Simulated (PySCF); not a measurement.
# C₃HN₂O₂Se−: NMR shifts and electronic excitations in gas and solvents

Aim: compute the NMR shifts and electronic excitations of C₃HN₂O₂Se− (`O=C([O-])c1cn[se]n1`), and see what a dielectric continuum does where one was used.

The runs use PySCF 2.14.0, with density-fitted response routines of our own; the level of theory stands in each step. All values are computed, except where a source is named. Atoms count from 0, in the outputs and in this text.

## 1. Starting geometry

9 atoms, charge -1, multiplicity 1; geometry from: GFN2-xTB. The atoms were then displaced at random by about 0.01 Å, so the start is not that level's minimum.

Bonds of the start (Å): O0–C1 1.23, C1–O2 1.24, C1–C3 1.63, C3–C4 1.40, C4–N5 1.30, N5–Se6 1.79, Se6–N7 1.80, N7–C3 1.28, C4–H8 1.09.

## 2. Geometry optimisation at PBE0-D3(BJ)/def2-SVP

The job: settings as JSON, then the geometry in Å.

```
{"job": {"xc": "PBE0", "basis": "def2-SVP", "d3": "d3bj", "grid": 1, "shake": 0.01, "kind": "geom"}, "charge": -1, "multiplicity": 1}
O     -2.280800    -1.225610    -0.256410
C     -1.668820    -0.182150    -0.047540
O     -2.043330     0.975530     0.186020
C     -0.042860    -0.311100    -0.072260
C      0.756020     0.812760     0.160320
N      2.042020     0.621810     0.130090
Se     2.348490    -1.107130    -0.226200
N      0.576910    -1.410970    -0.302310
H      0.370180     1.809710     0.394550
```

On the command line:

```bash
> OMP_NUM_THREADS=1 python probes_run.py task.json out
```

The driver reads the jobs from task.json and runs them one after another.

Output:

```text
step   0  E = -2775.19446580  max force = 0.055128
step   1  E = -2775.19900444  max force = 0.008953
step   2  E = -2775.19980817  max force = 0.009636
step   3  E = -2775.20033848  max force = 0.003285
step   4  E = -2775.20025079  max force = 0.004804
step   5  E = -2775.20040816  max force = 0.001507
step   6  E = -2775.20040663  max force = 0.002281
step   7  E = -2775.20042905  max force = 0.000266
step   8  E = -2775.20043413  max force = 0.000234
optimisation converged
```

Wall time 2.1 min (1 thread of Arm Neoverse N1, shared host); peak memory 0.55 GiB.

Step by step: (the energy doesn't fall at every step)

```
step  energy from step 0 (eV)  largest force component (eV/Å)
   0                   0.0000                          2.8348
   1                  -0.1235                          0.4604
   2                  -0.1454                          0.4955
   3                  -0.1598                          0.1689
   4                  -0.1574                          0.2470
   5                  -0.1617                          0.0775
   6                  -0.1617                          0.1173
   7                  -0.1623                          0.0137
   8                  -0.1624                          0.0120
```

Distances of close pairs at the start and the end, largest changes first:

```
  bond  before (Å)  after (Å)  change (Å)
 C1–C3       1.631      1.566      -0.066
 C3–C4       1.398      1.455      +0.057
N5–Se6       1.792      1.818      +0.026
Se6–N7       1.799      1.820      +0.021
 C3–N7       1.283      1.303      +0.020
 C1–O2       1.239      1.247      +0.008
 O0–C1       1.228      1.232      +0.004
 C4–H8       1.094      1.094      -0.000
```

The final coordinates are the input of the step that follows.

```
                         at the end point                value
rotational constants (GHz, main isotopes)  4.335, 0.858, 0.716
```

## 3. Shielding tensors: PBE0/pcSseg-1 in chloroform

The job: settings as JSON, then the geometry in Å.

```
{"job": {"kind": "nmr", "xc": "PBE0", "basis": "pcSseg-1", "solvent": "chloroform", "pop": true}, "charge": -1, "multiplicity": 1}
O     -2.286279    -1.247898     0.014028
C     -1.617764    -0.231691     0.207154
O     -1.933717     0.910482     0.596671
C     -0.081230    -0.335518    -0.074544
C      0.769904     0.835596     0.073544
N      2.042144     0.712929    -0.166147
Se     2.294848    -1.025368    -0.632937
N      0.530091    -1.426514    -0.441451
H      0.334285     1.790169     0.383546
```

With the program's defaults for keys left out, this is: GIAO PBE0/pcSseg-1 NMR shielding, non-relativistic, IEF-PCM chloroform.

Output:

```text
coarse grid: 45944 points
cycle   1  E = -2775.3220464051  dE =  4.186e-01  |g| = 1.290e+00  |ddm| = 3.473e+00
cycle   2  E = -2774.7674357935  dE =  5.546e-01  |g| = 2.020e+00  |ddm| = 3.438e+00
cycle   3  E = -2775.5370312425  dE = -7.696e-01  |g| = 3.306e-01  |ddm| = 2.719e+00
cycle   4  E = -2775.5489173644  dE = -1.189e-02  |g| = 2.312e-01  |ddm| = 4.643e-01
cycle   5  E = -2775.5583025972  dE = -9.385e-03  |g| = 5.254e-02  |ddm| = 2.139e-01
cycle   6  E = -2775.5587175618  dE = -4.150e-04  |g| = 2.253e-02  |ddm| = 5.309e-02
cycle   7  E = -2775.5588255226  dE = -1.080e-04  |g| = 5.981e-03  |ddm| = 2.314e-02
cycle   8  E = -2775.5588319483  dE = -6.426e-06  |g| = 2.896e-03  |ddm| = 6.273e-03
final grid: 96472 points
cycle   9  E = -2775.5588304938  dE =  6.155e-06  |g| = 5.989e-03  |ddm| = 7.577e-03
cycle  10  E = -2775.5588007387  dE =  2.976e-05  |g| = 1.291e-02  |ddm| = 1.486e-02
cycle  11  E = -2775.5588385597  dE = -3.782e-05  |g| = 9.376e-04  |ddm| = 9.994e-03
cycle  12  E = -2775.5588387574  dE = -1.977e-07  |g| = 9.616e-05  |ddm| = 8.266e-04
cycle  13  E = -2775.5588387591  dE = -1.673e-09  |g| = 2.600e-05  |ddm| = 9.231e-05
cycle  14  E = -2775.5588387592  dE = -1.328e-10  |g| = 1.273e-05  |ddm| = 2.966e-05
converged SCF energy = -2775.5588387592

GIAO shielding tensors (ppm)
atom      isotropic    diamagn.    paramagn.     s11        s22        s33       span
  0 O       17.888     403.637    -385.749   -151.966    -47.318    252.947    404.913
  1 C       22.023     239.826    -217.803    -75.334     57.582     83.821    159.154
  2 O        1.443     408.155    -406.712   -182.602     -0.316    187.246    369.848
  3 C        3.279     256.370    -253.091    -54.039     -4.133     68.010    122.048
  4 C       15.541     251.493    -235.951    -54.507      9.711     91.419    145.926
  5 N     -151.367     330.085    -481.452   -417.788   -214.973    178.659    596.447
  6 Se     124.862    2998.493   -2873.630   -226.573   -167.799    768.959    995.531
  7 N     -157.945     326.233    -484.178   -441.870   -202.319    170.354    612.224
  8 H       22.048      30.056      -8.008     18.004     21.814     26.325      8.321
```

It took 37 s on 1 thread of Arm Neoverse N1, shared host; peak memory 0.83 GiB.

The references, computed at this level on geometries of the same kind, shield at (ppm): 1H TMS 31.25, 13C TMS 185.2, 15N NH3 267.8, 17O H2O 341.0, 77Se Me2Se 1807. Their shielding less the atom's gives the shift. The references are single molecules in the same continuum, so shifts against H2O, NH3, PH3, H3PO4 or CFCl3 are not on the usual liquid scales and can be off by tens of ppm. Atoms listed in one row are averaged.

```
 atoms                                          environment  σ (ppm)  δ (ppm)
    C3  substituted aromatic carbon next to a ring nitrogen      3.3    181.9
    C4                  aromatic CH next to a ring nitrogen     15.5    169.6
    C1                                   carboxylate carbon     22.0    163.1
    H8   hydrogen on an aromatic CH next to a ring nitrogen    22.05     9.20
O0, O2                                   carboxylate oxygen      9.7    331.3
    N7                   pyridine-type nitrogen of an azole   -157.9    425.7
    N5                   pyridine-type nitrogen of an azole   -151.4    419.2
   Se6         selenium bonded to 2 N, in a 5-membered ring      125     1682
```

Charges from the same density, by scheme (e):

```
 atoms  Mulliken    IAO  Hirshfeld  ESP fit
O0, O2     -0.57  -0.65      -0.44    -0.74
    C1      0.49   0.50       0.09     0.64
    C3     -0.05   0.01       0.00     0.27
    C4      0.19  -0.05      -0.01     0.13
    N5     -0.54  -0.46      -0.23    -0.49
   Se6      0.45   0.56       0.20     0.31
    N7     -0.54  -0.44      -0.23    -0.50
```

Mayer bond orders: O0–C1 1.81, C1–O2 1.72, C1–C3 0.79, C3–C4 1.12, C4–N5 1.60, N5–Se6 1.14, Se6–N7 1.16, N7–C3 1.58.

Ring of atoms C3, C4, N5, Se6, N7: NICS(0) -11.6, NICS(1) -11.2, NICS(1)zz -26.0 ppm (means of both faces).

## 4. NMR shieldings: PBE0/pcSseg-1 in methanol

The job, as its differences from that of step 3:

```diff
@@ -1,2 +1,2 @@
-{"job": {"kind": "nmr", "xc": "PBE0", "basis": "pcSseg-1", "solvent": "chloroform", "pop": true}, "charge": -1, "multiplicity": 1}
+{"job": {"kind": "nmr", "xc": "PBE0", "basis": "pcSseg-1", "solvent": "methanol", "pop": false}, "charge": -1, "multiplicity": 1}
 O     -2.286279    -1.247898     0.014028
```

Method: GIAO PBE0/pcSseg-1 NMR shielding, non-relativistic, IEF-PCM methanol.

Output:

```text
coarse grid: 45944 points
cycle   1  E = -2775.3470586855  dE =  3.936e-01  |g| = 1.285e+00  |ddm| = 3.473e+00
cycle   2  E = -2774.9955566783  dE =  3.515e-01  |g| = 1.816e+00  |ddm| = 3.184e+00
cycle   3  E = -2775.5687667966  dE = -5.732e-01  |g| = 2.292e-01  |ddm| = 2.318e+00
cycle   4  E = -2775.5741251477  dE = -5.358e-03  |g| = 1.526e-01  |ddm| = 2.814e-01
cycle   5  E = -2775.5782865802  dE = -4.161e-03  |g| = 3.433e-02  |ddm| = 1.443e-01
cycle   6  E = -2775.5784694316  dE = -1.829e-04  |g| = 1.356e-02  |ddm| = 3.315e-02
cycle   7  E = -2775.5785073821  dE = -3.795e-05  |g| = 3.205e-03  |ddm| = 1.462e-02
cycle   8  E = -2775.5785096174  dE = -2.235e-06  |g| = 1.436e-03  |ddm| = 3.700e-03
final grid: 96472 points
cycle   9  E = -2775.5785129890  dE =  1.379e-06  |g| = 2.905e-03  |ddm| = 3.459e-03
cycle  10  E = -2775.5785063110  dE =  6.678e-06  |g| = 6.193e-03  |ddm| = 6.744e-03
cycle  11  E = -2775.5785148579  dE = -8.547e-06  |g| = 3.755e-04  |ddm| = 4.573e-03
cycle  12  E = -2775.5785148862  dE = -2.828e-08  |g| = 4.457e-05  |ddm| = 2.617e-04
cycle  13  E = -2775.5785148866  dE = -4.093e-10  |g| = 1.335e-05  |ddm| = 4.783e-05
converged SCF energy = -2775.5785148866

GIAO shielding tensors (ppm)
atom      isotropic    diamagn.    paramagn.     s11        s22        s33       span
  0 O       25.625     403.974    -378.349   -145.143    -35.398    257.414    402.556
  1 C       21.264     240.086    -218.822    -74.422     58.997     79.218    153.639
  2 O        7.007     408.384    -401.377   -178.394      4.760    194.656    373.050
  3 C        4.828     256.581    -251.753    -53.126     -1.438     69.048    122.174
  4 C       15.979     251.321    -235.341    -53.955      8.848     93.046    147.001
  5 N     -152.767     330.151    -482.918   -418.475   -218.923    179.098    597.572
  6 Se     105.777    2997.981   -2892.204   -235.391   -154.054    706.778    942.169
  7 N     -157.023     327.179    -484.201   -438.008   -207.091    174.031    612.038
  8 H       22.007      29.992      -7.985     17.927     21.859     26.236      8.310
```

It took 28 s on 1 thread of Arm Neoverse N1, shared host; peak memory 0.91 GiB.

In short: δ C3 180.6, C4 169.5, C1 164.2, O0 326.7, H8 9.23 ppm (means over like atoms).

(Continued in part 2 of 2.)
